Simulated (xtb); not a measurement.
# C3H4Br (SMILES [H]/[C]=C\CBr) at GFN2-xTB

Aim: the energy difference between two shapes of C3H4Br at GFN2-xTB, from 2 runs. 

The results are computed with xtb 6.7.1.

2 further runs of the same task are left out: 2 set aside as unsound or not needed.

## (1) The structure to begin with

C3H4Br has 8 atoms, charge 0, and is taken as a doublet. SMILES: `[H]/[C]=C\CBr`. The coordinates come from a GFN2-xTB relaxation.

Bond lengths: C1–C2 1.290 Å, C2–C3 1.513 Å, C3–Br4 1.962 Å, C1–H5 1.064 Å, C2–H6 1.084 Å, C3–H7 1.090 Å, C3–H8 1.088 Å. Angles: C1–C2–C3 124.8°, C2–C3–Br4 110.9°, C1–C2–H6 121.6°, C3–C2–H6 113.6°, C2–C1–H5 140.4°, C2–C3–H7 110.6°, C2–C3–H8 111.7°, Br4–C3–H7 106.0°, Br4–C3–H8 106.7°, H7–C3–H8 110.7°.

## (2) Energy and gradient at GFN2-xTB

Contents of start.xyz:

```xyz
8
start
C     -0.037510     1.652950    -0.296050
C     -0.177160     0.595070     0.428140
C      0.235680    -0.799290     0.010140
Br    -1.317420    -1.995690    -0.069110
H      0.317790     1.950290    -1.253720
H     -0.621170     0.638410     1.416610
H      0.913110    -1.235410     0.744220
H      0.686690    -0.806340    -0.980230
```

Launch:

```
$ xtb --gfn 2 --json -u 1 --grad -- start.xyz > xtb.out
```

Output, cut to the lines that bear on the results:

```text
* xtb version 6.7.1
[...]
          :  # basis functions                  26          :
[...]
          :  # electrons                        23          :
[...]
          :  Hamiltonian                  GFN2-xTB          :
[...]
          :  net charge                          0          :
          :  unpaired electrons                  1          :
[...]
   *** convergence criteria satisfied after 13 iterations ***
[...]
         ::                     SUMMARY                     ::
         :::::::::::::::::::::::::::::::::::::::::::::::::::::
         :: total energy             -12.406577266032 Eh    ::
         :: gradient norm              0.000446932305 Eh/a0 ::
         :: HOMO-LUMO gap              2.833376933523 eV    ::
         ::.................................................::
         :: SCC energy               -12.561294841923 Eh    ::
         :: -> isotropic ES            0.005838658687 Eh    ::
         :: -> anisotropic ES          0.000832546248 Eh    ::
         :: -> anisotropic XC          0.006467538533 Eh    ::
         :: -> dispersion             -0.004242212788 Eh    ::
         :: repulsion energy           0.154717575891 Eh    ::
         :: add. restraining           0.000000000000 Eh    ::
         :: total charge              -0.000000000000 e     ::
         :::::::::::::::::::::::::::::::::::::::::::::::::::::
[...]
        12        1.0000           -0.3464244              -9.4267 (HOMO)
        13                         -0.2422997              -6.5933 (LUMO)
[...]
     #   Z          covCN         q      C6AA      α(0)
     1   6 C        1.913    -0.098    33.802     9.389
     2   6 C        2.945    -0.025    28.638     8.777
     3   6 C        3.743     0.029    20.164     6.406
     4  35 Br       0.978    -0.176   189.896    22.219
     5   1 H        0.927     0.069     2.097     2.264
     6   1 H        0.925     0.073     2.054     2.241
     7   1 H        0.926     0.069     2.100     2.266
     8   1 H        0.926     0.060     2.194     2.316
[...]
     #   Z sym  total        # sym  WBO       # sym  WBO       # sym  WBO
 ---------------------------------------------------------------------------
     1   6 C    3.272 --     2 C    2.078     5 H    0.971
     2   6 C    3.983 --     1 C    2.078     3 C    0.956     6 H    0.930
     3   6 C    3.944 --     8 H    0.978     7 H    0.966     2 C    0.956
                             4 Br   0.953
     4  35 Br   1.059 --     3 C    0.953
     5   1 H    0.995 --     1 C    0.971
     6   1 H    0.993 --     2 C    0.930
     7   1 H    0.995 --     3 C    0.966
     8   1 H    0.996 --     3 C    0.978
 ---------------------------------------------------------------------------
[...]
molecular dipole:
                 x           y           z       tot (Debye)
 q only:        0.620       0.378       0.074
   full:        1.141       0.640      -0.009       3.326
molecular quadrupole (traceless):
[...]
          | TOTAL ENERGY              -12.406577266032 Eh   |
          | GRADIENT NORM               0.000446932305 Eh/α |
          | HOMO-LUMO GAP               2.833376933523 eV   |
           -------------------------------------------------
[...]
```

Standard error:

```text
normal termination of xtb
```

Run time: 0.025 s. Hardware: 1 thread of Intel Xeon 6975P-C (Granite Rapids), shared host.

## (3) The distorted shape: the charge distribution at GFN2-xTB

Contents of detailed.inp:

```
$scc
   maxiterations=50
   guess=gasteiger
$end
```

Contents of mol.json:

```json
{"schema_name": "qcschema_molecule", "schema_version": 2, "symbols": ["C", "C", "C", "Br", "H", "H", "H", "H"], "geometry": [-0.17252444, 3.14026562, -0.55766007, -0.40366062, 1.11326223, 0.77288287, 0.49802031, -1.56277138, -0.02602909, -2.62344253, -3.75349686, -0.09524031, 0.55472721, 3.72325368, -2.26710821, -1.18277391, 1.17359551, 2.67472214, 1.70166814, -2.21617442, 1.30089313, 1.29212102, -1.54439379, -1.90295043], "molecular_charge": 0, "molecular_multiplicity": 2}
```

Launch:

```
$ xtb --gfn 2 --pop --input detailed.inp --ceh -P 1 -- mol.json > xtb.out 2> xtb.err
```

Output, cut to the lines that bear on the results:

```text
* xtb version 6.7.1
[...]
          :  # basis functions                  26          :
[...]
          :  # electrons                        23          :
[...]
          :  Hamiltonian                  GFN2-xTB          :
[...]
          :  net charge                          0          :
          :  unpaired electrons                  0          :
[...]
   *** convergence criteria satisfied after 14 iterations ***
[...]
         ::                     SUMMARY                     ::
         :::::::::::::::::::::::::::::::::::::::::::::::::::::
         :: total energy             -12.399070277699 Eh    ::
         :: gradient norm              0.103881382452 Eh/a0 ::
         :: HOMO-LUMO gap              2.640477273602 eV    ::
         ::.................................................::
         :: SCC energy               -12.570007433771 Eh    ::
         :: -> isotropic ES            0.006356275221 Eh    ::
         :: -> anisotropic ES          0.000732510504 Eh    ::
         :: -> anisotropic XC          0.007934317366 Eh    ::
         :: -> dispersion             -0.004218955856 Eh    ::
         :: repulsion energy           0.170937156072 Eh    ::
         :: add. restraining           0.000000000000 Eh    ::
         :: total charge               0.000000000000 e     ::
         :::::::::::::::::::::::::::::::::::::::::::::::::::::
[...]
        12        1.0000           -0.3456698              -9.4062 (HOMO)
        13                         -0.2486341              -6.7657 (LUMO)
[...]
     #   Z          covCN         q      C6AA      α(0)
     1   6 C        1.912    -0.099    33.848     9.396
     2   6 C        2.944    -0.027    28.687     8.784
     3   6 C        3.735     0.017    20.381     6.443
     4  35 Br       0.973    -0.182   190.064    22.229
     5   1 H        0.929     0.071     2.069     2.249
     6   1 H        0.925     0.073     2.048     2.238
     7   1 H        0.930     0.082     1.960     2.189
     8   1 H        0.926     0.066     2.131     2.283
[...]
          | TOTAL ENERGY              -12.399070277699 Eh   |
          | GRADIENT NORM               0.103881382452 Eh/α |
          | HOMO-LUMO GAP               2.640477273602 eV   |
           -------------------------------------------------
[...]
```

Standard error:

```text
normal termination of xtb
```

Wall time 0.025 s (1 thread of Intel Xeon 6975P-C (Granite Rapids), shared host).

Atomic charges (e):

```csv
atom,Mulliken,Ceh
C1,-0.099,-0.000
C2,-0.027,-0.110
C3,+0.017,+0.011
Br4,-0.182,-0.041
H5,+0.071,+0.003
H6,+0.073,+0.063
H7,+0.082,+0.039
H8,+0.066,+0.036
```

## (4) Results

Level: GFN2-xTB.

```
                                       quantity          value
                      first shape: total energy   -12.40658 Eh
                     first shape: dipole moment         3.33 D
       first shape: HOMO energy (partly filled)       -9.43 eV
                       first shape: LUMO energy       -6.59 eV
                 first shape: dispersion energy  -11.14 kJ/mol
          first shape: largest force on an atom     0.015 eV/Å
    first shape: mean polarisability (D4 model)     55.9 bohr³
                  distorted shape: total energy   -12.39907 Eh
                 distorted shape: dipole moment         3.19 D
   distorted shape: HOMO energy (partly filled)       -9.41 eV
                   distorted shape: LUMO energy       -6.77 eV
             distorted shape: dispersion energy  -11.08 kJ/mol
distorted shape: mean polarisability (D4 model)     55.8 bohr³
         energy change with the atoms displaced       0.204 eV
```

With the atoms displaced the energy rises by 0.20 eV (19.7 kJ/mol). Mulliken charges (distorted shape) run from -0.18 on Br4 to +0.08 on H7.
